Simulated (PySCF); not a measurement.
# C₆H₃NO₂: runs on many settings, part 2 of 2

PySCF 2.14.0. Atoms count from 0.

## (4) NMR shieldings: BLYP/def2-SVP

Job settings and geometry (Å):

```
{"job": {"kind": "nmr", "xc": "BLYP", "basis": "def2-SVP", "pop": true}, "charge": 0, "multiplicity": 1}
N      3.462706     0.623236    -0.149306
C      2.350736     0.354296    -0.098698
C      0.972076     0.050810    -0.038107
C     -0.013624     1.093927    -0.043103
C     -1.319850     0.765332     0.015436
C     -1.759923    -0.615464     0.082521
O     -2.892265    -1.007068     0.136363
O     -0.742116    -1.569604     0.084433
C      0.533325    -1.235885     0.026786
H      0.312544     2.122136    -0.094300
H     -2.101915     1.507243     0.014854
H      1.199504    -2.089645     0.037094
```

Method: GIAO BLYP/def2-SVP NMR shielding, non-relativistic, gas phase.

Standard output:

```text
coarse grid: 11616 points
cycle   1  E = -434.8134249848  dE =  1.671e+00  |g| = 1.097e+00  |ddm| = 4.642e+00
cycle   2  E = -430.9608781427  dE =  3.853e+00  |g| = 3.370e+00  |ddm| = 4.035e+00
cycle   3  E = -434.6895152769  dE = -3.729e+00  |g| = 1.158e+00  |ddm| = 3.951e+00
cycle   4  E = -435.0468953833  dE = -3.574e-01  |g| = 2.515e-01  |ddm| = 1.211e+00
cycle   5  E = -435.0461578573  dE =  7.375e-04  |g| = 2.624e-01  |ddm| = 4.080e-01
cycle   6  E = -435.0611669167  dE = -1.501e-02  |g| = 1.046e-01  |ddm| = 3.272e-01
cycle   7  E = -435.0634654907  dE = -2.299e-03  |g| = 4.358e-02  |ddm| = 1.225e-01
cycle   8  E = -435.0637290676  dE = -2.636e-04  |g| = 2.406e-02  |ddm| = 5.689e-02
cycle   9  E = -435.0638718853  dE = -1.428e-04  |g| = 7.771e-03  |ddm| = 2.787e-02
cycle  10  E = -435.0638800252  dE = -8.140e-06  |g| = 4.977e-03  |ddm| = 1.285e-02
cycle  11  E = -435.0638862974  dE = -6.272e-06  |g| = 1.671e-03  |ddm| = 6.302e-03
final grid: 116776 points
cycle  12  E = -435.1737552111  dE = -4.039e-05  |g| = 8.297e-03  |ddm| = 5.545e-02
cycle  13  E = -435.1736443880  dE =  1.108e-04  |g| = 2.387e-02  |ddm| = 2.970e-02
cycle  14  E = -435.1737668887  dE = -1.225e-04  |g| = 4.323e-03  |ddm| = 2.486e-02
cycle  15  E = -435.1737709181  dE = -4.029e-06  |g| = 1.192e-03  |ddm| = 4.515e-03
cycle  16  E = -435.1737712214  dE = -3.032e-07  |g| = 3.105e-04  |ddm| = 1.554e-03
cycle  17  E = -435.1737712409  dE = -1.950e-08  |g| = 1.616e-04  |ddm| = 4.759e-04
cycle  18  E = -435.1737712472  dE = -6.374e-09  |g| = 4.440e-05  |ddm| = 2.134e-04
cycle  19  E = -435.1737712476  dE = -3.928e-10  |g| = 2.147e-05  |ddm| = 6.413e-05
converged SCF energy = -435.1737712476

GIAO shielding tensors (ppm)
atom      isotropic    diamagn.    paramagn.     s11        s22        s33       span
  0 N      -25.351     326.804    -352.155   -172.070   -140.980    236.995    409.064
  1 C       84.967     273.980    -189.013    -16.678     -9.617    281.196    297.874
  2 C       95.313     261.982    -166.669     10.765    103.292    171.882    161.117
  3 C       52.098     250.161    -198.062    -50.949     43.322    163.923    214.872
  4 C       74.606     252.092    -177.485    -11.155     79.444    155.530    166.685
  5 C       41.123     255.715    -214.592    -53.625     76.727    100.267    153.892
  6 O      -75.620     388.325    -463.945   -341.227   -172.952    287.319    628.547
  7 O       28.375     399.359    -370.984   -180.335    -10.096    275.556    455.891
  8 C       33.503     253.687    -220.184    -55.945     39.229    117.224    173.169
  9 H       24.840      32.272      -7.432     22.665     23.430     28.425      5.760
 10 H       25.836      31.514      -5.678     23.519     24.661     29.329      5.810
 11 H       24.139      31.624      -7.485     21.278     23.826     27.313      6.035
```

Run time: 25 s. Hardware: 1 thread of Arm Neoverse V1, shared host; peak memory 0.63 GiB.

In short: δ C8 155.0, C5 147.4, C3 136.4, C4 113.9, H11 7.66, H9 6.96 ppm.

## (5) NMR shieldings: KT3/pcSseg-1

The job, as its differences from that of step 4:

```diff
@@ -1,2 +1,2 @@
-{"job": {"kind": "nmr", "xc": "BLYP", "basis": "def2-SVP", "pop": true}, "charge": 0, "multiplicity": 1}
+{"job": {"kind": "nmr", "xc": "KT3", "basis": "pcSseg-1", "pop": false, "scf": {"max_cycle": 100}}, "charge": -2, "multiplicity": 1}
 N      3.462706     0.623236    -0.149306
```

Level: GIAO KT3/pcSseg-1 NMR shielding, non-relativistic, gas phase.

Standard output:

```text
final grid: 116776 points
cycle   1  E = -441.5902370908  dE =  2.086e+00  |g| = 1.290e+00  |ddm| = 3.916e+00
cycle   2  E = -436.1524976823  dE =  5.438e+00  |g| = 4.015e+00  |ddm| = 4.579e+01
cycle   3  E = -441.2190513291  dE = -5.067e+00  |g| = 1.456e+00  |ddm| = 4.536e+01
cycle   4  E = -441.8914134152  dE = -6.724e-01  |g| = 5.399e-01  |ddm| = 3.365e+00
cycle   5  E = -441.7156042523  dE =  1.758e-01  |g| = 8.173e-01  |ddm| = 2.917e+00
cycle   6  E = -441.9082674909  dE = -1.927e-01  |g| = 4.171e-01  |ddm| = 2.950e+00
cycle   7  E = -441.9545583330  dE = -4.629e-02  |g| = 2.112e-01  |ddm| = 1.249e+00
cycle   8  E = -441.9329536996  dE =  2.160e-02  |g| = 3.006e-01  |ddm| = 1.145e+00
cycle   9  E = -441.9666722502  dE = -3.372e-02  |g| = 7.476e-02  |ddm| = 1.046e+00
cycle  10  E = -441.9677826498  dE = -1.110e-03  |g| = 4.702e-02  |ddm| = 2.766e-01
cycle  11  E = -441.9661344314  dE =  1.648e-03  |g| = 7.405e-02  |ddm| = 1.533e-01
cycle  12  E = -441.9683481731  dE = -2.214e-03  |g| = 2.012e-02  |ddm| = 3.099e-01
cycle  13  E = -441.9684939441  dE = -1.458e-04  |g| = 7.189e-03  |ddm| = 6.122e-02
cycle  14  E = -441.9684967259  dE = -2.782e-06  |g| = 4.215e-03  |ddm| = 1.811e-02
cycle  15  E = -441.9685045801  dE = -7.854e-06  |g| = 6.588e-04  |ddm| = 1.353e-02
cycle  16  E = -441.9685046823  dE = -1.022e-07  |g| = 3.379e-04  |ddm| = 2.420e-03
cycle  17  E = -441.9685047181  dE = -3.574e-08  |g| = 1.637e-04  |ddm| = 6.703e-04
cycle  18  E = -441.9685047289  dE = -1.080e-08  |g| = 2.193e-05  |ddm| = 4.504e-04
cycle  19  E = -441.9685047289  dE = -7.981e-11  |g| = 1.037e-05  |ddm| = 2.057e-05
converged SCF energy = -441.9685047289

GIAO shielding tensors (ppm)
atom      isotropic    diamagn.    paramagn.     s11        s22        s33       span
  0 N      -18.129     350.670    -368.799    -95.511    -24.941     66.066    161.577
  1 C       35.840     258.229    -222.388    -40.311    -26.750    174.581    214.892
  2 C       40.426     258.234    -217.808    -39.832     36.407    124.702    164.534
  3 C       76.836     243.492    -166.656     28.782     39.644    162.082    133.300
  4 C      108.087     251.416    -143.330     34.286    134.954    155.020    120.734
  5 C       21.152     243.925    -222.772    -56.180     36.224     83.413    139.594
  6 O       65.747     403.109    -337.362   -129.375     22.971    303.644    433.019
  7 O      230.041     400.106    -170.066    118.655    140.578    430.890    312.235
  8 C       88.254     242.493    -154.239    -26.216    108.877    182.102    208.318
  9 H       35.296      33.943       1.353     22.917     32.059     50.912     27.996
 10 H       37.635      33.670       3.965     27.678     33.315     51.912     24.235
 11 H       36.166      32.791       3.375     23.817     35.301     49.381     25.564
```

Wall time 33 s (1 thread of Arm Neoverse V1, shared host); peak memory 0.68 GiB.

The run ended normally, but its values are not to be used for the molecule: the charge was changed to -2, at the geometry of the original. Its HOMO lies at 8.22 eV, against -6.67 eV in step 3 (BP86/def2-SVP); above zero, the added electrons are held by the basis alone.

## (6) TDDFT and polarisability: HF/def2-SVPD in tetrahydrofuran

The job, as its differences from that of step 5:

```diff
@@ -1,2 +1,2 @@
-{"job": {"kind": "nmr", "xc": "KT3", "basis": "pcSseg-1", "pop": false, "scf": {"max_cycle": 100}}, "charge": -2, "multiplicity": 1}
+{"job": {"kind": "uv", "xc": "HF", "basis": "def2-SVPD", "solvent": "tetrahydrofuran", "nstates": 12, "ntriplets": 5, "tda": true, "scf": {"aux": "def2-universal-jkfit"}}, "charge": 0, "multiplicity": 1}
 N      3.462706     0.623236    -0.149306
```

Level: TDA HF/def2-SVPD, vertical, IEF-PCM tetrahydrofuran (non-equilibrium linear response), core orbitals frozen in the response.

Standard output:

```text
final grid: 116776 points
cycle   1  E = -432.5481376701  dE =  2.722e+00  |g| = 9.827e-01  |ddm| = 6.133e+00
cycle   2  E = -432.7035912775  dE = -1.555e-01  |g| = 7.037e-01  |ddm| = 2.779e+00
cycle   3  E = -432.8014799589  dE = -9.789e-02  |g| = 1.062e-01  |ddm| = 1.521e+00
cycle   4  E = -432.8054794847  dE = -4.000e-03  |g| = 3.979e-02  |ddm| = 3.654e-01
cycle   5  E = -432.8060363755  dE = -5.569e-04  |g| = 1.274e-02  |ddm| = 1.168e-01
cycle   6  E = -432.8061409015  dE = -1.045e-04  |g| = 6.828e-03  |ddm| = 4.364e-02
cycle   7  E = -432.8061835532  dE = -4.265e-05  |g| = 2.936e-03  |ddm| = 3.096e-02
cycle   8  E = -432.8061908940  dE = -7.341e-06  |g| = 1.070e-03  |ddm| = 1.345e-02
cycle   9  E = -432.8061921550  dE = -1.261e-06  |g| = 4.932e-04  |ddm| = 5.319e-03
cycle  10  E = -432.8061923424  dE = -1.875e-07  |g| = 1.821e-04  |ddm| = 2.018e-03
cycle  11  E = -432.8061923758  dE = -3.336e-08  |g| = 8.117e-05  |ddm| = 7.997e-04
cycle  12  E = -432.8061923826  dE = -6.815e-09  |g| = 3.031e-05  |ddm| = 3.682e-04
cycle  13  E = -432.8061923836  dE = -1.016e-09  |g| = 1.335e-05  |ddm| = 1.396e-04
cycle  14  E = -432.8061923838  dE = -1.360e-10  |g| = 4.678e-06  |ddm| = 5.979e-05
converged SCF energy = -432.8061923838

Static polarisability (au): isotropic 97.714, principal 54.780 88.100 150.261

Singlet excitations
state   eV       nm        f      main configurations
  1   5.2863    234.5   0.20188   H->L 0.92
  2   6.7187    184.5   0.00004   H-2->L+2 0.37, H-2->L 0.36
  3   6.7342    184.1   0.84039   H->L+2 0.85
  4   6.9927    177.3   0.00000   H->L+9 0.27, H-1->L+9 0.20, H->L+6 0.15
  5   7.4136    167.2   0.00113   H->L+1 0.83
  6   7.6992    161.0   0.00071   H-3->L+2 0.34, H-3->L 0.17, H-3->L+13 0.15
  7   7.9524    155.9   0.04054   H-1->L 0.31, H-3->L+9 0.14, H-1->L+2 0.12
  8   8.3360    148.7   0.00808   H-6->L 0.35, H-2->L 0.27, H-3->L+2 0.11
  9   8.4171    147.3   0.00884   H->L+4 0.42, H->L+3 0.34
 10   8.4230    147.2   0.71735   H-1->L 0.57, H-1->L+2 0.10
 11   8.6185    143.9   0.02915   H->L+3 0.43, H->L+4 0.38
 12   9.1330    135.8   0.00000   H->L+8 0.43, H->L+5 0.30

Triplet excitations (Tamm-Dancoff, eV): 2.7789 4.0509 5.7464 5.9471 6.1323
```

Wall time 14 s (1 thread of Arm Neoverse V1, shared host); peak memory 0.82 GiB.

The orbitals next to the gap, with their largest atomic shares:

| orbital | eV | atoms |
| --- | --- | --- |
| HOMO−3 | -13.53 | N0 45 %, C1 35 %, O6 7 % |
| HOMO−2 | -13.13 | O6 52 %, C5 11 %, O7 11 % |
| HOMO−1 | -12.50 | C3 22 %, N0 18 %, C4 18 % |
| HOMO | -9.65 | C4 20 %, C2 19 %, C8 15 % |
| LUMO | 1.39 | C3 20 %, C8 19 %, C4 14 % |
| LUMO+1 | 2.37 | C8 16 %, C5 15 %, C1 15 % |
| LUMO+2 | 2.65 | C5 16 %, O6 13 %, C8 12 % |

With each of the 12 states as a Gaussian band of 0.4 eV half-width at 1/e, the curve within the window shown has maxima at 234 nm (ε 8,200), 184 nm (ε 34,000), 147 nm (ε 31,000) L/(mol cm). Beyond the last state computed it falls off for lack of states. The curve at chosen wavelengths:

```csv
nm,ε (L/mol/cm)
131,69
136,2172
142,19228
147,31030
152,19291
158,4792
163,1520
168,3193
174,14278
179,28086
184,34002
190,24892
195,13144
200,5243
205,1851
211,1315
216,2470
221,4446
227,6895
232,8058
237,7964
243,6473
248,4732
253,3095
259,1636
264,877
```

Ground-state properties from the same run:

| property | computed |
| --- | --- |
| dipole moment (D) | 1.19 |
| polarisability (Å³) | 14.48 |
| HOMO–LUMO gap (eV) | 11.04 |
| −ε(HOMO) (eV) | 9.65 |

## (7) Run by run: NMR shifts

Shifts (ppm) of some atoms, chosen among heavy atoms and hydrogens apart, with basis size and wall time:

| run | C8 | C3 | C1 | H9 | H10 | O6 | O7 | functions | time |
| --- | --- | --- | --- | --- | --- | --- | --- | --- | --- |
| BP86/def2-SVP | 156.0 | 137.1 | 105.9 | 7.08 | 6.09 | 411.4 | 309.1 | 141 | 27 s |
| BLYP/def2-SVP | 155.0 | 136.4 | 103.5 | 6.96 | 5.97 | 417.5 | 313.5 | 141 | 25 s |

## (8) Outcome

The summary covers parts 1 to 2.

| quantity | value |
| --- | --- |
| largest coupling of the table (wB97X/6-31G*) | 1J(C,H) C8–H11, 182.3 Hz |
| 13C shifts against TMS (BP86/def2-SVP) | 156.0, 147.9, 137.1, 114.5, 105.9, 93.3 ppm |
| 1H shifts against TMS (BP86/def2-SVP) | 7.75, 7.08, 6.09 ppm |
| 15N shifts against NH3 (BP86/def2-SVP) | 293.0 ppm |
| 17O shifts against H2O (BP86/def2-SVP) | 411.4, 309.1 ppm |
| potential on the surface of density 0.002 e/bohr³, 1st and 99th percentile | -1.49 V and 1.63 V |
| lowest singlet (HF/def2-SVPD) | 5.29 eV (235 nm), f = 0.202 |
| brightest single state of those computed | state 3, 6.73 eV, f = 0.840 |
| lowest triplet | 2.78 eV |
| range of the shift of O6 | 411.4 to 417.5 ppm |
| property runs in this session | 5, of which 0 failed and 1 gave unsound results |

In words: Single values in the summary come from the first sound run of each kind (wB97X/6-31G*; BP86/def2-SVP; HF/def2-SVPD), which need not be the best level. Of the pairs tabulated at wB97X/6-31G*, C8–H11 couples most strongly (182.3 Hz; Fermi contact 181.8 Hz). At BP86/def2-SVP: The largest span, 624 ppm, is at O6, where the paramagnetic term is -458 ppm. By nearest atom (BP86/def2-SVP), the HOMO sits on O6 21 %; C2, C4, C8 about 16 % each and the LUMO on C8 25 %; C3, C4 about 18 % each. The first singlet state (HOMO→LUMO 0.92) lies at 5.29 eV and is bright; of the 12 states computed, the strongest absorption comes from state 3 at 6.73 eV. The lowest triplet lies 2.51 eV below the lowest singlet. In ppm, O6 moves most: its shift spreads over 6.1 ppm, from 411.4 (BP86/def2-SVP) to 417.5 (BLYP/def2-SVP). Couplings from bases without tight functions are rough.
